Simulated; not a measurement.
# C3H6Cl2Si: molecular dynamics, part 2 of 2

Aim: follow the molecule's vibrations and see whether its bonds hold. The start is relaxed first. Runs: 214 steps of 0.5 fs at constant energy, with velocities drawn for 300 K; 40 steps of 3 fs at constant energy, with velocities drawn for 100 K; 40 steps of 3 fs at constant energy, with velocities drawn for 400 K. SMILES of the start: C[Si]1(Cl)CC1Cl.

RKS PBE/STO-3G.

**8. Frames and traces**

One step in 2; energies are changes from step 0:

```csv
time (fs),T (K),potential energy change (meV/atom),total energy change (meV/atom)
0.0,100,0.0,0.00
6.0,41,11.9,5.47
12.0,49,7.9,2.38
18.0,59,11.2,6.69
24.0,65,7.1,3.32
30.0,44,9.9,3.91
36.0,35,11.0,3.95
42.0,49,9.6,4.11
48.0,59,9.1,4.67
54.0,39,9.7,3.08
60.0,32,14.4,7.09
66.0,58,5.5,0.96
72.0,57,11.5,6.85
78.0,39,7.9,1.26
84.0,40,14.1,7.63
90.0,75,4.9,2.28
96.0,53,10.3,5.19
102.0,41,10.4,4.06
108.0,49,9.9,4.40
114.0,62,7.7,3.63
120.0,52,9.2,4.03
```

time (fs), T (K) and a bar:
```
      0.0        100 ##############################
      6.0         41 #####
      9.0         34 ###
     15.0         55 ###########
     21.0         70 ##################
     27.0         48 ########
     30.0         44 #######
     36.0         35 ###
     42.0         49 #########
     48.0         59 #############
     51.0         51 ##########
     57.0         28 
     63.0         48 ########
     69.0         59 #############
     72.0         57 ############
     78.0         39 ####
     84.0         40 #####
     90.0         75 ####################
     93.0         63 ###############
     99.0         49 #########
    105.0         41 #####
    111.0         61 ##############
    114.0         62 ##############
    120.0         52 ##########
```

**9. Positions and forces**

Extended XYZ, with forces in eV/Å:

```xyz
12
time_fs=15.0 T=55 dE=0.0977
C    -0.871   -0.913    1.404   -0.088    0.481   -0.002
Si    0.492   -0.091    0.470    0.737    0.049    0.458
Cl    2.357   -0.019    1.508   -0.492   -0.041   -0.274
C     0.552   -0.185   -1.365   -0.087    0.397    0.066
C     0.221    1.257   -0.768   -0.622   -0.540   -0.157
Cl   -1.438    1.924   -1.184   -0.095    0.056    0.104
H    -0.737   -1.980    1.460    0.184   -1.047    0.031
H    -1.800   -0.710    0.884   -0.711    0.069   -0.496
H    -0.995   -0.531    2.409    0.116    0.311    0.777
H     1.531   -0.225   -1.849    0.145   -0.130   -0.471
H    -0.279   -0.672   -1.917    0.386    0.085    0.128
H     0.957    2.047   -0.928    0.526    0.310   -0.166
12
time_fs=30.0 T=44 dE=0.1189
C    -0.921   -0.955    1.423    1.081    0.966   -0.786
Si    0.511   -0.080    0.509   -0.658   -0.089   -0.711
Cl    2.357   -0.023    1.490    0.159    0.036    0.285
C     0.578   -0.153   -1.359   -1.083   -0.662    0.213
C     0.212    1.255   -0.775   -0.439   -0.933    0.266
Cl   -1.439    1.930   -1.201   -0.019    0.171    0.050
H    -0.733   -2.015    1.423    0.073   -1.134    0.034
H    -1.871   -0.752    0.923   -0.316    0.150   -0.236
H    -0.963   -0.608    2.446   -0.150    0.277    0.833
H     1.444   -0.217   -2.021    0.456    0.036   -0.008
H    -0.292   -0.697   -1.795    0.344    0.234    0.121
H     0.996    1.978   -0.959    0.554    0.948   -0.060
12
time_fs=45.0 T=60 dE=0.0863
C    -0.886   -0.970    1.429   -0.667    0.732   -0.788
Si    0.498   -0.079    0.513   -0.146   -0.309   -0.078
Cl    2.362   -0.025    1.484    0.017    0.047    0.114
C     0.572   -0.171   -1.334   -0.195   -0.196   -0.312
C     0.213    1.254   -0.768   -1.293   -0.839    0.336
Cl   -1.443    1.942   -1.214    0.087   -0.111    0.145
H    -0.799   -2.060    1.396    0.239   -0.352   -0.023
H    -1.821   -0.690    0.871    0.451   -0.191    0.540
H    -0.980   -0.648    2.475   -0.017    0.102    0.146
H     1.503   -0.248   -1.907    0.281    0.107   -0.057
H    -0.250   -0.696   -1.867    0.137    0.212    0.285
H     0.922    2.054   -0.879    1.106    0.798   -0.306
12
time_fs=60.0 T=32 dE=0.1730
C    -0.861   -0.951    1.418   -2.171   -0.544    0.549
Si    0.476   -0.091    0.504    0.826    0.474   -0.091
Cl    2.366   -0.024    1.486   -0.459   -0.012   -0.074
C     0.577   -0.184   -1.325    0.221    0.354   -0.066
C     0.197    1.254   -0.745   -0.948   -1.188   -0.283
Cl   -1.443    1.950   -1.219    0.195   -0.078    0.194
H    -0.681   -2.050    1.378   -0.172    0.311    0.013
H    -1.913   -0.746    0.970    1.855   -0.222    0.644
H    -0.881   -0.664    2.498   -0.048   -0.052   -0.539
H     1.573   -0.183   -1.799   -0.160   -0.115   -0.213
H    -0.197   -0.717   -1.895   -0.005   -0.026   -0.042
H     0.968    1.974   -0.947    0.865    1.096   -0.091
12
time_fs=75.0 T=50 dE=0.1290
C    -0.877   -0.991    1.478   -1.091    1.296   -0.789
Si    0.496   -0.086    0.501   -0.536   -0.448   -0.179
Cl    2.347   -0.023    1.486    0.127    0.113    0.191
C     0.609   -0.165   -1.360    0.014    0.173    0.212
C     0.186    1.241   -0.784   -0.247   -0.814    0.612
Cl   -1.438    1.955   -1.215   -0.207    0.005   -0.055
H    -0.752   -2.085    1.451   -0.044   -0.038   -0.019
H    -1.886   -0.689    0.997    1.516   -0.651    0.719
H    -0.898   -0.638    2.535    0.082   -0.196   -0.344
H     1.546   -0.194   -1.953   -0.263   -0.016    0.192
H    -0.224   -0.699   -1.833   -0.098   -0.193   -0.270
H     0.940    2.013   -0.854    0.747    0.768   -0.270
12
time_fs=90.0 T=75 dE=0.0593
C    -0.850   -0.972    1.490   -0.261    1.006   -0.853
Si    0.492   -0.110    0.486    0.027    0.006   -0.375
Cl    2.332   -0.016    1.495    0.111    0.013    0.117
C     0.586   -0.160   -1.379    0.680   -0.141    0.063
C     0.227    1.244   -0.772   -1.109   -0.045   -0.159
Cl   -1.441    1.956   -1.211    0.369   -0.225    0.209
H    -0.709   -2.042    1.467    0.127   -0.996    0.025
H    -1.841   -0.733    1.053    0.176   -0.050    0.072
H    -0.838   -0.629    2.523    0.035    0.175    0.569
H     1.536   -0.189   -1.955   -0.202    0.009    0.332
H    -0.197   -0.701   -1.919   -0.410   -0.015   -0.060
H     0.961    2.036   -0.951    0.457    0.263    0.062
12
time_fs=105.0 T=41 dE=0.1240
C    -0.813   -0.940    1.479   -0.764    0.630   -0.763
Si    0.486   -0.128    0.447    0.256    0.497    0.591
Cl    2.322   -0.009    1.510   -0.250   -0.053   -0.235
C     0.563   -0.172   -1.372    0.555    0.299   -0.656
C     0.205    1.262   -0.768    0.758   -0.475    0.040
Cl   -1.427    1.950   -1.198   -0.117    0.135    0.011
H    -0.668   -1.994    1.508    0.329   -1.666    0.025
H    -1.833   -0.774    1.091    0.105    0.247   -0.041
H    -0.755   -0.582    2.490   -0.054    0.501    1.127
H     1.546   -0.251   -1.876   -0.239    0.184   -0.047
H    -0.235   -0.634   -1.961   -0.212   -0.258   -0.004
H     1.018    2.015   -0.894   -0.367   -0.042   -0.049
12
time_fs=120.0 T=52 dE=0.1106
C    -0.823   -0.950    1.509   -0.554    1.465   -1.523
Si    0.504   -0.122    0.443    0.114   -0.563    0.067
Cl    2.302   -0.003    1.514    0.289    0.060    0.073
C     0.575   -0.161   -1.436   -0.195    0.020    0.842
C     0.213    1.226   -0.779    0.521    1.105   -0.414
Cl   -1.419    1.946   -1.182   -0.367    0.119    0.001
H    -0.704   -2.012    1.580    0.221   -1.307    0.014
H    -1.810   -0.719    1.036    0.380   -0.207    0.374
H    -0.798   -0.521    2.504   -0.035    0.303    0.707
H     1.482   -0.162   -2.057    0.027   -0.226   -0.005
H    -0.290   -0.693   -1.867    0.126    0.068   -0.278
H     0.986    2.046   -0.918   -0.526   -0.838    0.141
```

On run 2: The temperature starts at 100 K and averages 51 K in the second half, where it ranges from 32 to 75 K; a mean near half the start is what vibrations about a minimum give, since they share energy equally between motion and strain. The total energy strays from its start by at most 7.63 meV/atom, 137 % of the mean kinetic energy, which is poor: the step of 3 fs is too long for the fastest motion. The bonds all hold.

**10. Run 3**

40 steps of 3 fs at constant energy, with velocities drawn for 400 K, from the relaxed start.

File input.yaml:

```yaml
crystal:
  periodic: [false, false, false]
  atoms:
    - { symbol: C, position_ang: [-0.882664, -0.889484, 1.421665] }
    - { symbol: Si, position_ang: [0.51599, -0.100955, 0.455487] }
    - { symbol: Cl, position_ang: [2.334143, -0.017852, 1.514943] }
    - { symbol: C, position_ang: [0.584632, -0.178518, -1.395203] }
    - { symbol: C, position_ang: [0.223499, 1.240667, -0.798382] }
    - { symbol: Cl, position_ang: [-1.443588, 1.924432, -1.162631] }
    - { symbol: H, position_ang: [-0.725922, -1.97558, 1.539894] }
    - { symbol: H, position_ang: [-1.830843, -0.725123, 0.879272] }
    - { symbol: H, position_ang: [-0.971225, -0.437911, 2.424667] }
    - { symbol: H, position_ang: [1.527206, -0.218413, -1.963846] }
    - { symbol: H, position_ang: [-0.237886, -0.703127, -1.908291] }
    - { symbol: H, position_ang: [0.983458, 2.026464, -0.973476] }
basis:
  gaussian: { orbitals: STO-3G }
hamiltonian:
  xc: pbe
md:
  timestep: 3.0
  n_steps: 40
  ensemble: nve
  temperature: 400.0
  initial_velocities: maxwell_boltzmann
  seed: 351780
scf:
  lower_state_search: "off"
```

The run is started by

```sh
> dft run input.yaml --threads 1 --pin off --max-ram 2048MiB --backend cpu --events-out ev --progress --plain --runs-dir out
```

Output, shortened:

```text
Warning: RAYON_NUM_THREADS=1 ignored (pool sized by the plan → 1); use --threads N
[...]
Functional definition: PBE
[...]
656 factors; integrals over basis functions are off by at most 8.5e-6 eV
[...]
mean field -35710.74404547 eV, -1312.3456380592 hartree, gradient 2.3e-6 eV, S^2 0.000000; 0 other end points of the search recorded, 0 dependent functions left out
[...]
reference -35710.74407276 eV, -1312.3456390623 hartree; 36, 36 occupied and 12, 12 virtual orbitals, 656 factors
md step     0: t =     0.00 fs  T =   400.0 K  F+E_penalty+E_count = -35710.74404547 eV  E_kin = 0.517040 eV  conserved = -35710.22700547 eV  (14 SCF iters)
[...]
md step    10: t =    30.00 fs  T = 76615.9 K  F+E_penalty+E_count = -35679.29007180 eV  E_kin = 99.033758 eV  conserved = -35580.25631353 eV  (63 SCF iters)
[...]
Atom 3 at    -1.171868     1.530255     0.873767 Å, force     2.638916    -1.534183     1.481118 eV/Å
Atom 4 at    -2.034175     2.187022     0.226533 Å, force     0.524713     0.985393    -4.496371 eV/Å
Atom 5 at    -1.812648     2.666813    -1.990751 Å, force    -0.759207    -0.655878     3.775133 eV/Å
Atom 6 at    17.363682   -70.115174     8.722578 Å, force    -0.000001     0.000003     0.000000 eV/Å
Atom 7 at     1.664830    -5.382021    -2.216204 Å, force     0.000249     0.001507     0.001861 eV/Å
Atom 8 at   -75.730388  -204.774224   133.777999 Å, force    -0.000001     0.000001    -0.000000 eV/Å
Atom 9 at    85.011844     3.562362   -45.762812 Å, force    -0.000001     0.000000     0.000002 eV/Å
Atom 10 at   -45.699595   -38.824758   -50.237551 Å, force     0.000001     0.000001     0.000000 eV/Å
Atom 11 at    13.492081    17.755799     1.811148 Å, force    -0.000151     0.000015    -0.000155 eV/Å
Dipole moment:     1.230960     7.532929    -1.158777 e Å
Checks for a lower state left out: stability, starts, cluster_reference, orbital_swaps, neighbouring_geometries, increment
```

It took 6 min on 1 thread of Arm Neoverse V1, shared host; peak memory 0.1 GiB.

**11. The trajectory**

One step in 2; energies are changes from step 0:

```
time (fs)   T (K)  potential energy change (meV/atom)  total energy change (meV/atom)
      0.0     400                                 0.0                            0.00
      6.0     167                               176.5                          151.41
     12.0   10126                               627.2                         1674.82
     18.0   74878                              2152.2                        10174.67
     24.0   75072                              2186.4                        10229.80
     30.0   76616                              2621.2                        10830.89
     36.0  165925                              4118.8                        21948.62
     42.0  481132                              3535.4                        55318.19
     48.0  479681                              3680.4                        55306.99
     54.0  478926                              3756.2                        55301.39
     60.0  477727                              3894.5                        55310.54
     66.0  478415                              3821.8                        55312.00
     72.0  479722                              3672.4                        55303.38
     78.0  478789                              3777.7                        55308.18
     84.0  477475                              3931.8                        55320.71
     90.0  478353                              3824.8                        55308.34
     96.0  477957                              3873.4                        55314.24
    102.0  477604                              3913.6                        55316.44
    108.0  477414                              3928.9                        55311.24
    114.0  476447                              4036.3                        55314.49
    120.0  475910                              4093.1                        55313.48
```

time (fs), T (K) and a bar:
```
      0.0        400 
      6.0        167 
      9.0        837 
     15.0      58350 ####
     21.0      73991 #####
     27.0      78389 #####
     30.0      76616 #####
     36.0     165925 ##########
     42.0     481132 ##############################
     48.0     479681 ##############################
     51.0     479343 ##############################
     57.0     478278 ##############################
     63.0     477691 ##############################
     69.0     479369 ##############################
     72.0     479722 ##############################
     78.0     478789 ##############################
     84.0     477475 ##############################
     90.0     478353 ##############################
     93.0     478219 ##############################
     99.0     477748 ##############################
    105.0     477672 ##############################
    111.0     476888 ##############################
    114.0     476447 ##############################
    120.0     475910 ##############################
```

Bonds that form or break, judged by distance (formed within 1.15 times the sum of covalent radii and held on average over 12 fs, broken when stretched by half; pairs already stretched at the start don't count as bonds):

| time (fs) | bond | event |
| --- | --- | --- |
| 15.0 | C1–H7 | breaks |
| 15.0 | C4–H10 | breaks |
| 18.0 | C4–H11 | breaks |
| 27.0 | C5–H12 | breaks |
| 30.0 | C1–H9 | breaks |
| 36.0 | C1–H8 | breaks |
| 36.0 | Si2–C5 | breaks |
| 45.0 | C1–Si2 | breaks |

Reading of run 3. The temperature runs away to 482455 K: the integration has become unstable, and nothing after that is physical.

**12. Outcome**

This closing draws on all 2 parts.

| quantity | value |
| --- | --- |
| relaxation of the start | 12 moves, 2.588 eV lower |
| run 1: length | 214 steps of 0.5 fs |
| run 1: temperature, first and last step | 300 and 179 K |
| run 1: temperature, second half | mean 157 K, from 96 to 211 K |
| run 1: potential energy, second half | +15 meV/atom from this run's first step |
| run 1: largest change of the total energy | 0.13 meV/atom |
| run 1: bonds formed or broken | 0 |
| run 2: length | 40 steps of 3 fs |
| run 2: temperature, first and last step | 100 and 52 K |
| run 2: temperature, second half | mean 51 K, from 32 to 75 K |
| run 2: potential energy, second half | +10 meV/atom from this run's first step |
| run 2: largest change of the total energy | 7.63 meV/atom |
| run 2: bonds formed or broken | 0 |
| run 3: length | 40 steps of 3 fs |
| run 3: temperature, first and last step | 400 and 475910 K |
| run 3: temperature, second half | mean 477852 K, from 475910 to 479722 K |
| run 3: potential energy, second half | +3882 meV/atom from this run's first step |
| run 3: largest change of the total energy | 55320.71 meV/atom |
| run 3: bonds formed or broken | 8 |

What this shows: Mean temperatures of the second halves: 157 K, 51 K, none that means anything (unstable run). Bonds changed in run 3 (an artefact of the unstable or too long step). 120 fs on 12 atoms is far too short and small for converged averages. The nuclei move classically, without zero-point motion, which matters most for hydrogen. In so small a basis the energies are only a sketch.
